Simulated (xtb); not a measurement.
**CH3BFNOS (SMILES OC1(S)NB1F) at GFN2-xTB**

Aim: a structure relaxation of CH3BFNOS. 

Program for the calculation: xtb 6.7.1.

3 further runs of the same task are left out: 1 that didn't finish, 2 set aside as unsound or not needed.

## (1) The structure to begin with

CH3BFNOS: 9 atoms, total charge 0, spin state singlet. As SMILES, `OC1(S)NB1F`. The coordinates come from a GFN2-xTB relaxation. This is one conformer, not always the lowest. The run starts from this shape.

Bond lengths: O1–C2 1.389 Å, C2–S3 1.851 Å, C2–N4 1.448 Å, C2–B5 1.545 Å, N4–B5 1.357 Å, B5–F6 1.310 Å, O1–H7 0.964 Å, S3–H8 1.330 Å, N4–H9 1.001 Å. Some angles: O1–C2–S3 110.6°, O1–C2–N4 113.9°, O1–C2–B5 125.0°, S3–C2–N4 115.2°, S3–C2–B5 123.0°, N4–C2–B5 53.8°, C2–N4–B5 66.7°, C2–B5–N4 59.5°, C2–B5–F6 157.7°, N4–B5–F6 142.8°.

## (2) A structure relaxation at GFN2-xTB

mol.xyz reads:

```xyz
9
start
O      1.475740    -0.567710     0.544490
C      0.224890    -0.216300     0.053180
S     -0.547870    -1.642280    -0.838200
N     -0.625480     0.435790     1.027650
B     -0.320880     1.226260    -0.032540
F     -0.515340     2.421070    -0.533540
H      2.054340    -0.824000    -0.182990
H     -0.796240    -0.993190    -1.972020
H     -0.949140     0.160370     1.933980
```

On the command line:

```console
$ xtb mol.xyz -o vtight -c 0 > mol.out 2> xtb.err
```

The program printed:

```text
* xtb version 6.7.1
   ID    Z sym.   atoms
    1    8 O      1
    2    6 C      2
    3   16 S      3
    4    7 N      4
    5    5 B      5
    6    9 F      6
    7    1 H      7-9

           -------------------------------------------------
          |                Calculation Setup                |
           -------------------------------------------------

          program call               : xtb mol.xyz -o vtight -c 0
          coordinate file            : mol.xyz
          omp threads                :                     1

           -------------------------------------------------
          |                 G F N 2 - x T B                 |
           -------------------------------------------------

      * Hamiltonian:
        H0-scaling (s, p, d)           1.850000    2.230000    2.230000
        zeta-weighting                 0.500000
      * Dispersion:
        s8                             2.700000
        a1                             0.520000
        a2                             5.000000
        s9                             5.000000
      * Repulsion:
        kExp                           1.500000    1.000000
        rExp                           1.000000
      * Coulomb:
        alpha                          2.000000
        third order                    shell-resolved
        anisotropic                    true
        a3                             3.000000
        a5                             4.000000
        cn-shift                       1.200000
        cn-exp                         4.000000
        max-rad                        5.000000

          ...................................................
          :                      SETUP                      :
          :.................................................:
          :  # basis functions                  33          :
          :  # atomic orbitals                  32          :
          :  # shells                           16          :
          :  # electrons                        34          :
          :  max. iterations                   250          :
          :  Hamiltonian                  GFN2-xTB          :
          :  restarted?                      false          :
          :  GBSA solvation                  false          :
          :  PC potential                    false          :
          :  electronic temp.          300.0000000     K    :
          :  accuracy                    1.0000000          :
          :  -> integral cutoff          0.2500000E+02      :
          :  -> integral neglect         0.1000000E-07      :
          :  -> SCF convergence          0.1000000E-05 Eh   :
          :  -> wf. convergence          0.1000000E-03 e    :
          :  Broyden damping             0.4000000          :
          :  net charge                          0          :
          :  unpaired electrons                  0          :
          ...................................................

 iter      E             dE          RMSdq      gap      omega  full diag
   1    -19.8881085 -0.198881E+02  0.787E+00    4.58       0.0  T
   2    -19.9788233 -0.907148E-01  0.525E+00    4.19       1.0  T
   3    -19.9661956  0.126277E-01  0.254E+00    4.59       1.0  T
[... 8 lines of this table left out ...]
  12    -20.0105207 -0.565831E-08  0.202E-04    4.44     164.8  T

   *** convergence criteria satisfied after 12 iterations ***

         #    Occupation            Energy/Eh            Energy/eV
      -------------------------------------------------------------
         1        2.0000           -0.8338104             -22.6891
       ...           ...                  ...                  ...
        11        2.0000           -0.5363990             -14.5962
        12        2.0000           -0.4954651             -13.4823
        13        2.0000           -0.4926480             -13.4056
[... 8 lines of this table left out ...]
        22                         -0.0208503              -0.5674
       ...                                ...                  ...
        32                          0.9284673              25.2649
      -------------------------------------------------------------
                  HL-Gap            0.1630286 Eh            4.4362 eV
             Fermi-level           -0.3027606 Eh           -8.2385 eV

 SCC (total)                   0 d,  0 h,  0 min,  0.007 sec
 SCC setup                      ...        0 min,  0.000 sec (  1.461%)
 Dispersion                     ...        0 min,  0.000 sec (  0.657%)
 classical contributions        ...        0 min,  0.000 sec (  0.240%)
 integral evaluation            ...        0 min,  0.001 sec ( 15.413%)
 iterations                     ...        0 min,  0.004 sec ( 51.060%)
 molecular gradient             ...        0 min,  0.002 sec ( 29.213%)
 printout                       ...        0 min,  0.000 sec (  1.821%)

[... 3 lines left out ...]
         :: total energy             -19.878281786643 Eh    ::
[... 39 lines left out ...]
          :   energy convergence         0.1000000E-06 Eh   :
          :   grad. convergence          0.2000000E-03 Eh/α :
[... 26 lines left out ...]
 * total energy  :   -19.8782818 Eh     change       -0.2843414E-09 Eh
[... 16 lines left out ...]
 * total energy  :   -19.8782828 Eh     change       -0.1059775E-05 Eh
[... 16 lines left out ...]
 * total energy  :   -19.8782831 Eh     change       -0.2544874E-06 Eh
[... 15 lines left out ...]
 * total energy  :   -19.8782832 Eh     change       -0.1356193E-06 Eh
[... 15 lines left out ...]
 * total energy  :   -19.8782834 Eh     change       -0.1447370E-06 Eh
[... 15 lines left out ...]
 * total energy  :   -19.8782835 Eh     change       -0.1532644E-06 Eh
[... 15 lines left out ...]
 * total energy  :   -19.8782837 Eh     change       -0.1171687E-06 Eh
[... 15 lines left out ...]
 * total energy  :   -19.8782837 Eh     change       -0.7412232E-07 Eh
[... 4 lines left out ...]
   *** GEOMETRY OPTIMIZATION CONVERGED AFTER 8 ITERATIONS ***
[... 2 lines left out ...]
 total energy gain   :        -0.0000019 Eh       -0.0012 kcal/mol
[... 15 lines left out ...]
 final structure:
[... 39 lines left out ...]
          |                Final Singlepoint                |
[... 18 lines left out ...]
          :  -> SCF convergence          0.1000000E-05 Eh   :
          :  -> wf. convergence          0.1000000E-03 e    :
[... 10 lines left out ...]
   *** convergence criteria satisfied after 3 iterations ***
[... 16 lines left out ...]
 SCC (total)                   0 d,  0 h,  0 min,  0.005 sec
 SCC setup                      ...        0 min,  0.000 sec (  1.211%)
 Dispersion                     ...        0 min,  0.000 sec (  0.581%)
 classical contributions        ...        0 min,  0.000 sec (  0.173%)
 integral evaluation            ...        0 min,  0.001 sec ( 22.098%)
 iterations                     ...        0 min,  0.001 sec ( 24.369%)
 molecular gradient             ...        0 min,  0.002 sec ( 49.219%)
 printout                       ...        0 min,  0.000 sec (  2.199%)

         :::::::::::::::::::::::::::::::::::::::::::::::::::::
         ::                     SUMMARY                     ::
         :::::::::::::::::::::::::::::::::::::::::::::::::::::
         :: total energy             -19.878283726702 Eh    ::
         :: gradient norm              0.000035957459 Eh/a0 ::
         :: HOMO-LUMO gap              4.433913664788 eV    ::
         ::.................................................::
         :: SCC energy               -20.010398848296 Eh    ::
         :: -> isotropic ES            0.075357574266 Eh    ::
         :: -> anisotropic ES         -0.001110837287 Eh    ::
         :: -> anisotropic XC          0.001439989530 Eh    ::
         :: -> dispersion             -0.005203050070 Eh    ::
         :: repulsion energy           0.132115121594 Eh    ::
         :: add. restraining           0.000000000000 Eh    ::
         :: total charge               0.000000000000 e     ::
         :::::::::::::::::::::::::::::::::::::::::::::::::::::

           -------------------------------------------------
          |                Property Printout                |
           -------------------------------------------------

    * Orbital Energies and Occupations

         #    Occupation            Energy/Eh            Energy/eV
      -------------------------------------------------------------
         1        2.0000           -0.8338287             -22.6896
       ...           ...                  ...                  ...
         5        2.0000           -0.6170210             -16.7900
         6        2.0000           -0.5994053             -16.3106
         7        2.0000           -0.5710696             -15.5396
[... 20 lines of this table left out ...]
        28                          0.1923659               5.2345
       ...                                ...                  ...
        32                          0.9284436              25.2642
      -------------------------------------------------------------
                  HL-Gap            0.1629433 Eh            4.4339 eV
             Fermi-level           -0.3026898 Eh           -8.2366 eV

     #   Z          covCN         q      C6AA      α(0)
     1   8 O        1.666    -0.431    21.451     6.252
     2   6 C        3.627     0.160    18.401     6.179
     3  16 S        1.913    -0.309   154.450    20.917
[... 5 lines of this table left out ...]
     9   1 H        0.861     0.188     1.168     1.693

 Mol. C6AA /au·bohr⁶  :       1365.213506
 Mol. C8AA /au·bohr⁸  :      42118.483070
 Mol. α(0) /au        :         57.330265

Wiberg/Mayer (AO) data.
largest (>0.10) Wiberg bond orders for each atom

 ---------------------------------------------------------------------------
     #   Z sym  total        # sym  WBO       # sym  WBO       # sym  WBO
 ---------------------------------------------------------------------------
     1   8 O    2.019 --     2 C    1.009     7 H    0.883
     2   6 C    3.833 --     1 O    1.009     4 N    0.964     3 S    0.916
                             5 B    0.891
     3  16 S    2.025 --     8 H    0.964     2 C    0.916
     4   7 N    3.435 --     5 B    1.357     2 C    0.964     9 H    0.933
     5   5 B    3.406 --     4 N    1.357     6 F    1.082     2 C    0.891
     6   9 F    1.207 --     5 B    1.082
     7   1 H    0.902 --     1 O    0.883
     8   1 H    0.975 --     3 S    0.964
     9   1 H    0.965 --     4 N    0.933
 ---------------------------------------------------------------------------

Topologies differ in total number of bonds
Writing topology from bond orders to xtbtopo.mol

molecular dipole:
                 x           y           z       tot (Debye)
 q only:        0.104       0.296      -0.224
   full:        0.130       0.433      -0.122       1.191
molecular quadrupole (traceless):
                xx          xy          yy          xz          yz          zz
 q only:        3.007      -0.789      -7.017      -3.201       1.578       4.010
  q+dip:        3.356      -1.196      -9.243      -5.104       0.389       5.887
   full:        3.741      -0.787      -9.609      -4.061       0.988       5.868

           -------------------------------------------------
          |                Geometry Summary                 |
           -------------------------------------------------

      molecular mass/u    :      106.9148849
   center of mass at/Å    :       -0.1194262      -0.0079140      -0.1303796
  moments of inertia/u·Å² :        0.1101115E+03   0.2591455E+03   0.3076770E+03
rotational constants/cm⁻¹ :        0.1530960E+00   0.6505083E-01   0.5479003E-01

 * 8 selected distances

     #   Z          #   Z                                           value/Å
     1   8 O        2   6 C                                       1.3892499
     2   6 C        4   7 N                                       1.4489836
     2   6 C        5   5 B                                       1.5444982 (max)
     4   7 N        5   5 B                                       1.3569706
     5   5 B        6   9 F                                       1.3102236
     1   8 O        7   1 H                                       0.9644767 (min)
     3  16 S        8   1 H                                       1.3304946
     4   7 N        9   1 H                                       1.0011448

 * 8 distinct bonds (by element types)

   Z      Z             #   av. dist./Å        max./Å        min./Å
   5 B    6 C           1     1.5444982     1.5444982     1.5444982
   1 H    7 N           1     1.0011448     1.0011448     1.0011448
   5 B    7 N           1     1.3569706     1.3569706     1.3569706
[... 4 lines of this table left out ...]
   1 H   16 S           1     1.3304946     1.3304946     1.3304946

optimized geometry written to: xtbopt.xyz

           -------------------------------------------------
          | TOTAL ENERGY              -19.878283726702 Eh   |
          | GRADIENT NORM               0.000035957459 Eh/α |
          | HOMO-LUMO GAP               4.433913664788 eV   |
           -------------------------------------------------

------------------------------------------------------------------------
------------------------------------------------------------------------
 total:
 * wall-time:     0 d,  0 h,  0 min,  0.069 sec
 *  cpu-time:     0 d,  0 h,  0 min,  0.069 sec
 * ratio c/w:     0.999 speedup
 SCF:
 * wall-time:     0 d,  0 h,  0 min,  0.008 sec
 *  cpu-time:     0 d,  0 h,  0 min,  0.008 sec
 * ratio c/w:     1.000 speedup
 ANC optimizer:
 * wall-time:     0 d,  0 h,  0 min,  0.050 sec
 *  cpu-time:     0 d,  0 h,  0 min,  0.050 sec
 * ratio c/w:     0.999 speedup
```

Standard error:

```text
normal termination of xtb
```

It also wrote xtbopt.xyz:

```text
9
 energy: -19.878283726702 gnorm: 0.000035957459 xtb: 6.7.1
O            1.47600729505862       -0.57109594590284        0.54790079217425
C            0.22635503649289       -0.21864637360106        0.05377185135471
S           -0.54415149240016       -1.64331154027015       -0.84041972373613
N           -0.62648789624060        0.43476209459608        1.02602152003529
B           -0.31811445677089        1.22404246662121       -0.03384220440527
F           -0.51276065553328        2.41830725252298       -0.53636598028816
H            2.05832901968838       -0.81583567573136       -0.18094697364007
H           -0.80717958087535       -0.98801576137586       -1.96808064191489
H           -0.95197726941960        0.15980348314100        1.93197136042027
```

It took 0.11 s on 1 thread of Intel Xeon at 2.70GHz, shared host.

The path in brief:

```
step  energy from the first frame kept (eV)
   0                                 0.0000
   1                                 0.0000
   2                                 0.0000
   3                                 0.0000
   4                                 0.0000
   5                                 0.0000
   6                                 0.0000
   7                                -0.0001
```

After the run. Bond lengths: O1–C2 1.389 Å, C2–S3 1.850 Å, C2–N4 1.449 Å, C2–B5 1.544 Å, N4–B5 1.357 Å, B5–F6 1.310 Å, O1–H7 0.964 Å, S3–H8 1.330 Å, N4–H9 1.001 Å. Some angles: O1–C2–S3 110.6°, O1–C2–N4 113.9°, O1–C2–B5 125.0°, S3–C2–N4 115.2°, S3–C2–B5 123.0°, N4–C2–B5 53.8°, C2–N4–B5 66.7°, C2–B5–N4 59.5°, C2–B5–F6 157.8°, N4–B5–F6 142.7°.

## (3) Outcome

Level: GFN2-xTB.

| quantity | value |
| --- | --- |
| total energy at the end | -19.87828 Eh |
| dipole moment | 1.19 D |
| HOMO energy | -10.45 eV |
| LUMO energy | -6.02 eV |
| HOMO–LUMO gap | 4.43 eV |
| dispersion energy | -13.66 kJ/mol |
| mean polarisability (D4 model) | 57.3 bohr³ |

What this shows: At the final geometry: Bond lengths: O1–C2 1.389 Å, C2–S3 1.850 Å, C2–N4 1.449 Å, C2–B5 1.544 Å, N4–B5 1.357 Å, B5–F6 1.310 Å, O1–H7 0.964 Å, S3–H8 1.330 Å, N4–H9 1.001 Å. Some angles: O1–C2–S3 110.6°, O1–C2–N4 113.9°, O1–C2–B5 125.0°, S3–C2–N4 115.2°, S3–C2–B5 123.0°, N4–C2–B5 53.8°, C2–N4–B5 66.7°, C2–B5–N4 59.5°, C2–B5–F6 157.8°, N4–B5–F6 142.7°. The optimisation took 8 steps and changed the energy by -0.000 eV. Mulliken charges run from -0.43 on O1 to +0.41 on B5.
